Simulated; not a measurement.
# Ta2SiNi3: a trial structure relaxed, part 2 of 3

Where does this trial cell of Ta2SiNi3 go when cell and atoms are let free?

DFT PBE, scalar-relativistic, plane waves, PAW. Earlier steps stand in the parts before.

## Step 3: Coarse relaxation

Contents of input.yaml:

```yaml
crystal:
  lattice:
    - [3.52801969, 0.0, 0.0]
    - [0.0, 3.52801969, 0.0]
    - [0.0, 0.0, 7.49596274]
  atoms:
    - { symbol: Ta, position: [0.5, 0.5, 0.72018645] }
    - { symbol: Ta, position: [0.5, 0.5, 0.27981355] }
    - { symbol: Si, position: [0.5, 0.5, 0.0] }
    - { symbol: Ni, position: [0.0, 0.0, 0.64481002], spin: -2.0 }
    - { symbol: Ni, position: [0.0, 0.0, 0.35518998], spin: -2.0 }
    - { symbol: Ni, position: [0.0, 0.0, 0.0], spin: -2.0 }
basis:
  ecutwfc: 420
kpoints:
  mp_grid: { grid: [6, 6, 2] }
hamiltonian:
  xc: pbe
scf:
  occupations: { method: gaussian, width: 0.1 }
  lower_state_search: "off"
output:
  forces: true
  stress: true
  eigenvalues: true
  populations: true
magnetization:
  spin_polarized: true
relax:
  adjacent_minimum: "off"
  f_tol: 0.04
  max_steps: 70
  cell: { stress_tol: 0.4 }
```

Command:

```console
$ dft run input.yaml --threads 1 --pin off --max-ram 2560MiB --backend cpu --events-out ev --progress --plain --runs-dir out
```

Standard output:

```text
Warning: RAYON_NUM_THREADS=1 ignored (pool sized by the plan → 1); use --threads N
Engine: dft, x86_64-unknown-linux-gnu
Pseudopotentials: kind: paw
Pseudopotential: Ta, paw, valence charge 13, recommended cutoff 420 eV (normal), Ta.paw
Pseudopotential: Si, paw, valence charge 4, recommended cutoff 420 eV (normal), Si.paw
Pseudopotential: Ni, paw, valence charge 18, recommended cutoff 420 eV (normal), Ni.paw
Functional definition: PBE
  parameter kappa = 0.804
  parameter beta = 0.06672455060314922
  exchange = pbe_x(kappa = kappa, mu = beta*pi^2/3)
  correlation = pbe_c(beta = beta)
Crystal: 6 atoms, lattice volume = 93.302 Å³
Basis set: ecut = 420 eV, 1805 PW (Γ), exchange–correlation on 48×48×108 points (8 copies of the dense FFT grid, shifted against one another)
Bands: 54, of which v1, the nominal top of the filled ones, is band 42 counted from 1 (41 counted from 0)
Symmetry: 16 space group operations
Space group: P4/mmm (ITA 123), of the structure as read, at distance tolerance 4.5e-5 Å
Magnetic group: BNS 123.339 (UNI 999), of the structure as read, at distance tolerance 4.5e-5 Å
k-points: 20 of 72
Non-local potential: Ta, projectors of the file, l = 0: 3, l = 1: 2, l = 2: 2, l = 3: 1
Non-local potential: Si, projectors of the file, l = 0: 2, l = 1: 2, l = 2: 2
Non-local potential: Ni, projectors of the file, l = 0: 3, l = 1: 2, l = 2: 3, l = 3: 1
PAW form: soft (Blöchl's): semilocal exchange-correlation on the pseudo side does not see the compensation charge
PAW one-centre angular grid: Ta, 590 points (default); XC on 64 Gauss nodes
PAW one-centre angular grid: Si, 110 points (default); XC on 64 Gauss nodes
PAW one-centre angular grid: Ni, 590 points (default); XC on 64 Gauss nodes
Initial density: superposition of atomic densities (chi_scale 0.1, normalization cell)
Starting moments: Σ|m| = 6 μB on 3 of 6 sites
Initial wavefunctions: pseudopotential atomic-orbital guess
Functional: x = pbe(κ = 0.804, μ = 0.2195149727645171), c = pbe(β = 0.06672455060314922)
SCF iter   1: F=—  HF=-38015.842692 eV  |F-HF|=—  |Δ(HF+E_count)|=         —  Δρ=1.95e-1 (↑1.95e-1 ↓7.36e-2)  dr2=2.19e1  dr2_m=1.41e1  M=-0.811 μB ∫|m|=1.612 μB  β_m=0.30  ethr=3.10e-3  ⟨swp⟩=5.4  Hψ=7399  notcnv=0  defer=5
preconditioner: auto → Kerker (q_TF=auto, 2.681 Å⁻¹)  [metal: Δε(μ)=0.049 eV  Ē_g=6.632 eV  σ=0.100 eV  W_gap=0.27  n_scr=38 (ndim 8)  ℏωp=25.5 eV  f_vac=0.000  D(μ)=2.22/eV (n_scr^D=16)]
spin=Collinear: Kerker preconditioning applied to the charge; magnetization (m = ρ↑ − ρ↓) channel mixes plain (no charge-response kernel on spin).
SCF iter   2: F=—  HF=-38014.258496 eV  |F-HF|=—  |Δ(HF+E_count)|=    1.58e0  Δρ=1.35e-1 (↑6.24e-2 ↓1.35e-1)  dr2=5.31e0  dr2_m=7.69e0  M=-1.862 μB ∫|m|=2.885 μB  β_m=0.30  ethr=3.10e-3  ⟨swp⟩=3.0  Hψ=4456  notcnv=0  defer=200
SCF iter   3: F=—  HF=-38013.706648 eV  |F-HF|=—  |Δ(HF+E_count)|=   5.52e-1  Δρ=1.33e-1 (↑1.33e-1 ↓9.94e-2)  dr2=4.31e0  dr2_m=1.11e1  M=-1.145 μB ∫|m|=2.333 μB  β_m=0.30  ethr=3.10e-3  ⟨swp⟩=2.2  Hψ=3530  notcnv=0  defer=172
SCF iter   4: F=—  HF=-38013.472761 eV  |F-HF|=—  |Δ(HF+E_count)|=   2.34e-1  Δρ=1.08e-1 (↑1.08e-1 ↓1.06e-1)  dr2=7.27e0  dr2_m=8.12e0  M=-1.959 μB ∫|m|=2.925 μB  β_m=0.30  ethr=3.10e-3  ⟨swp⟩=3.0  Hψ=3047  notcnv=0  defer=179
SCF iter   5: F=—  HF=-38013.244883 eV  |F-HF|=—  |Δ(HF+E_count)|=   2.28e-1  Δρ=1.08e-1 (↑8.64e-2 ↓1.08e-1)  dr2=5.85e-1  dr2_m=8.03e0  M=-1.774 μB ∫|m|=2.925 μB  β_m=0.30  ethr=3.10e-3  ⟨swp⟩=2.1  Hψ=2892  notcnv=0  defer=168
SCF iter   6: F=—  HF=-38013.781967 eV  |F-HF|=—  |Δ(HF+E_count)|=   5.37e-1  Δρ=1.03e-1 (↑1.03e-1 ↓7.77e-2)  dr2=7.27e-1  dr2_m=6.96e0  M=-1.007 μB ∫|m|=2.278 μB  β_m=0.30  ethr=6.97e-4  ⟨swp⟩=2.3  Hψ=2917  notcnv=0  defer=158
SCF iter   7: F=—  HF=-38014.134660 eV  |F-HF|=—  |Δ(HF+E_count)|=   3.53e-1  Δρ=7.54e-2 (↑7.54e-2 ↓6.74e-2)  dr2=1.31e-1  dr2_m=4.35e0  M=-0.794 μB ∫|m|=2.012 μB  β_m=0.30  ethr=6.97e-4  ⟨swp⟩=2.0  Hψ=2882  notcnv=0  defer=155
Mixer restart at iter 7: flushing history
spin-set hold released at iteration 7 (the charge has settled, or the pull on large starting moments outlasts its swing): the magnetisation degrees of freedom join the quasi-Newton model from the next iteration; the mixer history was flushed
SCF iter   8: F=—  HF=-38014.389941 eV  |F-HF|=—  |Δ(HF+E_count)|=   2.55e-1  Δρ=5.84e-2 (↑5.61e-2 ↓5.84e-2)  dr2=5.01e-2  dr2_m=2.79e0  M=-0.635 μB ∫|m|=1.759 μB  β_m=0.65  ethr=1.56e-4  ⟨swp⟩=2.0  Hψ=2819  notcnv=0  defer=174
SCF iter   9: F=—  HF=-38016.670700 eV  |F-HF|=—  |Δ(HF+E_count)|=    2.28e0  Δρ=9.53e-2 (↑9.53e-2 ↓6.47e-2)  dr2=1.91e1  dr2_m=3.38e-1  M=-0.127 μB ∫|m|=0.565 μB  β_m=0.21  ethr=5.97e-5  ⟨swp⟩=3.6  Hψ=5351  notcnv=0  defer=174  recentre
SCF iter  10: F=—  HF=-38014.750663 eV  |F-HF|=—  |Δ(HF+E_count)|=    1.92e0  Δρ=3.91e-2 (↑3.91e-2 ↓2.71e-2)  dr2=1.48e-1  dr2_m=9.34e-1  M=-0.268 μB ∫|m|=1.060 μB  β_m=0.30  ethr=5.97e-5  ⟨swp⟩=3.6  Hψ=5563  notcnv=0  defer=176
SCF iter  11: F=—  HF=-38014.898806 eV  |F-HF|=—  |Δ(HF+E_count)|=   1.48e-1  Δρ=8.50e-3 (↑8.50e-3 ↓5.39e-3)  dr2=1.46e-1  dr2_m=1.43e-2  M=0.014 μB ∫|m|=0.255 μB  β_m=0.35  ethr=5.97e-5  ⟨swp⟩=2.0  Hψ=3602  notcnv=0  defer=176
SCF iter  12: F=—  HF=-38014.898926 eV  |F-HF|=—  |Δ(HF+E_count)|=   1.20e-4  Δρ=3.41e-3 (↑3.38e-3 ↓3.41e-3)  dr2=8.08e-3  dr2_m=7.98e-3  M=0.013 μB ∫|m|=0.186 μB  β_m=0.67  ethr=5.97e-5  ⟨swp⟩=1.9  Hψ=2382  notcnv=0  defer=177
SCF iter  13: F=—  HF=-38014.907793 eV  |F-HF|=—  |Δ(HF+E_count)|=   8.87e-3  Δρ=2.78e-3 (↑2.78e-3 ↓1.41e-3)  dr2=1.56e-2  dr2_m=1.64e-3  M=-0.008 μB ∫|m|=0.081 μB  β_m=0.74  ethr=9.62e-6  ⟨swp⟩=2.0  Hψ=2920  notcnv=0  defer=173
SCF iter  14: F=—  HF=-38014.908349 eV  |F-HF|=—  |Δ(HF+E_count)|=   5.55e-4  Δρ=1.66e-3 (↑1.66e-3 ↓9.18e-4)  dr2=6.83e-3  dr2_m=1.34e-4  M=-0.005 μB ∫|m|=0.012 μB  β_m=0.82  ethr=9.62e-6  ⟨swp⟩=1.7  Hψ=2298  notcnv=0  defer=173
SCF iter  15: F=—  HF=-38014.908052 eV  |F-HF|=—  |Δ(HF+E_count)|=   2.97e-4  Δρ=4.07e-4 (↑1.59e-4 ↓4.07e-4)  dr2=2.30e-4  dr2_m=2.23e-5  M=-0.003 μB ∫|m|=0.006 μB  β_m=0.91  ethr=8.13e-6  ⟨swp⟩=1.6  Hψ=2094  notcnv=0  defer=173
SCF iter  16: F=—  HF=-38014.908064 eV  |F-HF|=—  |Δ(HF+E_count)|=   1.18e-5  Δρ=3.67e-4 (↑2.45e-4 ↓3.67e-4)  dr2=3.41e-4  dr2_m=5.66e-6  M=-0.000 μB ∫|m|=0.004 μB  β_m=0.91  ethr=2.73e-7  ⟨swp⟩=1.1  Hψ=2077  notcnv=0  defer=173
SCF iter  17: F=—  HF=-38014.908049 eV  |F-HF|=—  |Δ(HF+E_count)|=   1.41e-5  Δρ=7.59e-5 (↑7.59e-5 ↓4.16e-5)  dr2=1.03e-5  dr2_m=4.87e-7  M=0.000 μB ∫|m|=0.001 μB  β_m=0.95  ethr=2.73e-7  ⟨swp⟩=1.5  Hψ=2122  notcnv=0  defer=173
SCF iter  18: F=—  HF=-38014.908096 eV  |F-HF|=—  |Δ(HF+E_count)|=   4.66e-5  Δρ=2.35e-5 (↑2.35e-5 ↓2.03e-5)  dr2=1.31e-6  dr2_m=5.82e-8  M=-0.000 μB ∫|m|=0.001 μB  β_m=0.87  ethr=1.22e-8  ⟨swp⟩=1.5  Hψ=2116  notcnv=0  defer=173
SCF iter  19: F=—  HF=-38014.908096 eV  |F-HF|=—  |Δ(HF+E_count)|=   3.81e-8  Δρ=1.35e-5 (↑1.10e-5 ↓1.35e-5)  dr2=5.25e-7  dr2_m=2.77e-9  M=-0.000 μB ∫|m|=0.000 μB  β_m=0.77  ethr=1.56e-9  ⟨swp⟩=2.0  Hψ=2426  notcnv=0  defer=173
iter 20 did not close the SCF: its close was put off for a magnetic moment that had not settled (scf_convergence_deferred on its scf_iter line)
SCF iter  20: F=-38014.908096 eV  HF=-38014.908096 eV  |F-HF|=8.55e-8  |Δ(HF+E_count)|=   2.44e-8  Δρ=5.07e-6 (↑4.11e-6 ↓5.07e-6)  dr2=8.80e-8  dr2_m=4.21e-10  M=-0.000 μB ∫|m|=0.000 μB  β_m=0.79  ethr=1.19e-10  ⟨swp⟩=9.4  Hψ=8727  notcnv=0
iter 21 did not close the SCF: its close was put off until two iterations running show no level that it waits for move by more than its bar (scf_convergence_deferred on its scf_iter line)
SCF iter  21: F=-38014.908096 eV  HF=-38014.908096 eV  |F-HF|=2.44e-9  |Δ(HF+E_count)|=   3.56e-9  Δρ=7.97e-7 (↑5.81e-7 ↓7.97e-7)  dr2=2.58e-9  dr2_m=3.11e-11  M=-0.000 μB ∫|m|=0.000 μB  β_m=0.80  ethr=1.05e-10  ⟨swp⟩=2.0  Hψ=5147  notcnv=0
SCF iter  22: F=-38014.908096 eV  HF=-38014.908096 eV  |F-HF|=1.30e-9  |Δ(HF+E_count)|=  6.55e-11  Δρ=6.03e-7 (↑5.86e-7 ↓6.03e-7)  dr2=1.34e-9  dr2_m=6.33e-13  M=-0.000 μB ∫|m|=0.000 μB  ethr=3.08e-12  ⟨swp⟩=1.3  Hψ=4567  notcnv=0
WARN: the starting moments were not kept: the SCF closed with an absolute magnetisation of 1.3e-6 μB, where they sum to 6 μB in size (3 sites). That is at most 0.1 of that sum. Measured as dr2_m measures the in/out step, that magnetisation stands 6.0e-13 eV from none, at or under the dr2_threshold of 1.0e-7 eV: it is no larger than a step whose dr2_m would equal this threshold. The system may hold no moment; this SCF shows only that its start led to no more than that. To try another start: raise the starting moments (crystal.atoms[].spin, magnetization.per_species, magnetization.initial_magnetization, or on a non-collinear deck that types none of these the spinor_matrix: blocks that start its atoms; where the total moment is fixed, keep their sum and leave initial_magnetization as it is; typed ones take the place of any that the run laid by itself, positive ones on a crystal's lanthanoids without a Hubbard term where scf.initial_density.shell_occupations: [] is typed) or, if the notice of its spin-set hold's release reads "site moments contracting" or "site moments show no strong build", lengthen the hold (scf.mixing.spin_hold: { on: { confirm: 4 } }). Each may lead to a state that holds a moment. A second SCF, from the converged charge density, with the starting moments and any scf.initial_density.shell_occupations laid on it anew, would have followed, and was not run: the deck does not ask for one (magnetization.retry_lost_moments is false, the default). To let it run, set magnetization.retry_lost_moments: true and run the deck again, where that key's refused combinations let it; where memory then withholds it, that run's warning says so.
SCF 1 converged in 22 iterations: F = -38014.908096 eV  dr2 = 1.34e-9
relax step   1: F+E_penalty+E_count = -38014.90809598 eV  Δ(F+E_penalty+E_count) = +0.000e0 eV  max|allowed force component| = 7.987e0 eV/Å  Δτ_max = 0.0000 Å  P = +10.636 GPa  Ω = 93.302 Å³  (22 SCF iters, dr2 threshold 1.00e-7 eV, accepted)
[... from here on, the SCF cycles and remarks between the steps are left out ...]
relax step   2: F+E_penalty+E_count = -38017.14188380 eV  Δ(F+E_penalty+E_count) = -2.234e0 eV  max|allowed force component| = 1.058e0 eV/Å  Δτ_max = 0.1977 Å  P = -0.664 GPa  Ω = 93.981 Å³  energy of the carried Pulay correction = -2.091e-4 eV  (14 SCF iters, dr2 threshold 6.00e-7 eV, accepted)
relax step   3: F+E_penalty+E_count = -38017.25925084 eV  Δ(F+E_penalty+E_count) = -1.174e-1 eV  max|allowed force component| = 4.283e-1 eV/Å  Δτ_max = 0.0178 Å  P = +1.573 GPa  Ω = 92.395 Å³  energy of the carried Pulay correction = +2.814e-4 eV  (13 SCF iters, dr2 threshold 6.00e-7 eV, accepted)
relax step   4: F+E_penalty+E_count = -38017.24093377 eV  Δ(F+E_penalty+E_count) = +1.832e-2 eV  max|allowed force component| = 4.196e-1 eV/Å  Δτ_max = 0.0213 Å  P = -3.252 GPa  Ω = 95.316 Å³  energy of the carried Pulay correction = -6.157e-4 eV  (12 SCF iters, dr2 threshold 6.00e-7 eV, rejected (line search))
relax step   5: F+E_penalty+E_count = -38017.28303941 eV  Δ(F+E_penalty+E_count) = -2.379e-2 eV  max|allowed force component| = 5.993e-2 eV/Å  Δτ_max = 0.0234 Å  P = -0.009 GPa  Ω = 93.210 Å³  energy of the carried Pulay correction = +2.824e-5 eV  (16 SCF iters, accepted)
relax step   6: F+E_penalty+E_count = -38017.28336042 eV  Δ(F+E_penalty+E_count) = -3.210e-4 eV  max|allowed force component| = 1.423e-2 eV/Å  Δτ_max = 0.0036 Å  P = -0.005 GPa  Ω = 93.233 Å³  energy of the carried Pulay correction = +2.133e-5 eV  (9 SCF iters, dr2 threshold 2.24e-7 eV, accepted)
relax step   7: F+E_penalty+E_count = -38017.28408028 eV  Δ(F+E_penalty+E_count) = -7.199e-4 eV  max|allowed force component| = 1.573e-2 eV/Å  Δτ_max = 0.0000 Å  P = +0.026 GPa  Ω = 93.233 Å³  stress off target by 7.63e-2 GPa  SCF on the basis re-selected at this cell (its energy is not comparable with the rows above)  (9 SCF iters)
basis re-selected at this cell: Δ(F+E_penalty+E_count) = -7.199e-4 eV, ΔP = +0.031 GPa vs the last step (what re-selecting the basis moved, of the pressure what is left beyond the Pulay correction that the steps carried, after the strain that the cell walked since its last selection, with what the two solves' SCF thresholds leave and, on support functions, any second-order correction that the steps lacked; it is no measure of the basis error at this ecutwfc). This SCF's stress stands 7.63e-2 GPa from its target on what of the cell is left free (relax.cell.stress_tol is 4.00e-1 GPa) and its largest allowed force component is 1.57e-2 eV/Å (relax.f_tol is 4.00e-2 eV/Å): within both
SCF converged after 9 iterations
Magnetization: -0.0000 μB (42.0000 up, 42.0000 down)
Absolute magnetization: 0.0000 μB (∫|ρ↑−ρ↓|, with the PAW one-centre terms)
Spin contamination: 0.0000 ħ² per cell (⟨S²⟩ above its minimum at these occupations)
Per-site moments (μB) at R_I (Å): [(-7.099740100191006e-7, 1.01362862991219), (-7.099740099515508e-7, 1.01362862991219), (-3.007658188346992e-8, 1.0015153614039451), (-2.9685565288185217e-7, 0.9180781473975462), (-2.9685565278683053e-7, 0.9180781473975462), (-1.878289024003822e-7, 1.0015153614039451)]
Free energy (F): -38017.284080 eV
Harris-Foulkes:  -38017.284080 eV  (|F-HF|=5.82e-11)
Internal energy: -38017.250722 eV  (E = F + TS)
E sigma→0 (E₀):  -38017.267401 eV
Entropy (-TS):   -0.033358 eV (-5.560 meV/atom)
Fermi energy:    15.132410 eV
--- Per-component energies (eV) ---
  E_band       = -1315.841583
  E_kinetic    = 1620.355183
  E_local      = -14894.151269  (includes V_loc(G=0)·N_el)
  E_nonlocal   = 1966.595358
  E_hartree    = 6292.731966
  E_xc         = -744.476252
  E_vxc        = -780.106623  (∫ρ·V_xc dr)
  E_paw        = -22200.105307  (= ΣΔE_a)
  E_vpaw       = -1813.999404  (= ΣTr[D̂ρ^β])
  E_aug_tail   = 0.001912  (compensation charges beyond the density's cutoff)
  E_ewald      = -10058.202311
  E_smearing   = -0.033358  (= −TS)
  E_closure    = 0.000000  (closes the sum)
  Σ components = -38017.284080   (vs F -38017.284080, Δ=0.00e0)
--- Forces (eV/Å), atoms counted from 1 ---
  atom   1  Ta     0.00000000     0.00000000     0.00059517
  atom   2  Ta     0.00000000     0.00000000    -0.00059517
  atom   3  Si     0.00000000    -0.00000000     0.00000000
  atom   4  Ni     0.00000000     0.00000000    -0.01572767
  atom   5  Ni     0.00000000     0.00000000     0.01572767
  atom   6  Ni    -0.00000000     0.00000000     0.00000000
  max |Σ_I F_I| component: 3.94e-30 eV/Å
--- Stress (GPa, compression-positive) ---
        0.001360       0.000000       0.000000
        0.000000       0.001360       0.000000
        0.000000       0.000000       0.076305
  P = ⅓ Tr σ = 0.0263 GPa (0.263 kbar)
--- Band table (eV; the first three rows and the last of 40) ---
  k-point 0 ↑: bands = ["-88.5716", "-88.5493", "-87.8269", "-53.1532", "-53.1388", "-49.0734", "-49.0734", "-49.0552", "-49.0552", "-48.8565", "-48.6755", "-48.3256", "-48.3256", "-48.0641", "-19.7555", "-19.6375", "-19.6375", "-19.6116", "-19.6116", "-19.4905", "5.0576", "8.0864", "8.8903", "10.2721", "10.8313", "11.2747", "11.5335", "11.7995", "11.8881", "12.1195", "12.1195", "12.7202", "12.7928", "13.1824", "13.1824", "13.2390", "13.9305", "13.9305", "14.0154", "14.6106", "15.2798", "15.2798", "16.3031", "16.3714", "17.3329", "17.3329", "17.6186", "17.6186", "18.9701", "19.0812", "19.1359", "21.2554", "21.8821", "22.3496"]
[... 3 lines left out ...]
--- Relaxed structure (6 steps of the walk, 5 accepted, 1 SCFs on fresh bases) ---
  F+E_penalty+E_count = -38017.28408028 eV   max|allowed force component| = 1.573e-2 eV/Å   (the final SCF, on the basis selected at the relaxed cell)
  cell:  # Å, volume = 93.2327 Å³
    - [3.433591774599882, -8.625796291666987e-34, 0.0]
    - [-3.0196138985754175e-34, 3.433591774599882, 0.0]
    - [0.0, 0.0, 7.908074476066685]
  atoms:
    - { symbol: Ta, position: [0.5000000000000001, 0.5000000000000001, 0.688614587591052] }
    - { symbol: Ta, position: [0.5000000000000001, 0.5000000000000001, 0.311385412408948] }
    - { symbol: Si, position: [0.5000000000000001, 0.5000000000000001, 4.82127161909872e-20] }
    - { symbol: Ni, position: [-6.397212464476899e-36, 9.773519042950818e-37, 0.6407197163119036] }
    - { symbol: Ni, position: [-6.397212464476899e-36, 9.773519042950818e-37, 0.3592802836880962] }
    - { symbol: Ni, position: [-6.397212464476889e-37, -3.287456405356184e-36, 4.82127161909872e-20] }
--- Löwdin populations: 6 sites ---
  site symbol       q [e]    m [muB]
     0     Ta     12.9269    -0.0000
     1     Ta     12.9269    -0.0000
     2     Si      4.4143    -0.0000
     3     Ni     17.7422    -0.0000
     4     Ni     17.7422    -0.0000
     5     Ni     17.4985    -0.0000
  spilling = 0.008917 (of n_electrons = 84.000000)
```

Wall time 2.5 min (1 thread of Intel Xeon Platinum 8259CL at 2.50GHz (Skylake/Cascade Lake), shared host); peak memory 0.55 GiB.

The steps of the relaxation:

| step | E - E(step 1) (eV/cell) | largest force component (eV/Å) | pressure (GPa) | volume (Å³) |
| --- | --- | --- | --- | --- |
| 1 | 0.0000 | 7.9871 | 10.64 | 93.30 |
| 2 | -2.2338 | 1.0576 | -0.66 | 93.98 |
| 3 | -2.3512 | 0.4283 | 1.57 | 92.40 |
| 4 | -2.3328 | 0.4196 | -3.25 | 95.32 |
| 5 | -2.3749 | 0.0599 | -0.01 | 93.21 |
| 6 | -2.3753 | 0.0142 | 0.00 | 93.23 |
| 7 | -2.3760 | 0.0157 | 0.03 | 93.23 |

Step 1 is the start. Step 7 repeats the geometry before it on a plane-wave basis chosen anew for that cell, so its energy need not be comparable with the rows above. Step 4 was tried and not accepted.

|  | before | after | change |
| --- | --- | --- | --- |
| a (Å) | 3.528 | 3.434 | -2.7 % |
| b (Å) | 3.528 | 3.434 | -2.7 % |
| c (Å) | 7.496 | 7.908 | +5.5 % |
| volume (Å³/atom) | 15.55 | 15.54 | -0.1 % |
| shortest distance (Å) | 2.097 | 2.226 | +6.1 % |
| space group (0.01 Å) | P4/mmm | P4/mmm | same |

Forces and stress were held to the start's 16 operations: a distortion of lower symmetry was not tested.

By site:

```
atom  Löwdin electrons
 Ta1             12.93
 Ta2             12.93
 Si3              4.41
 Ni4             17.74
 Ni5             17.74
 Ni6             17.50
```

The Löwdin counts miss 0.75 of the 84 electrons, which the atomic orbitals do not span, so they are no charges.

[end of part 2 of 3]
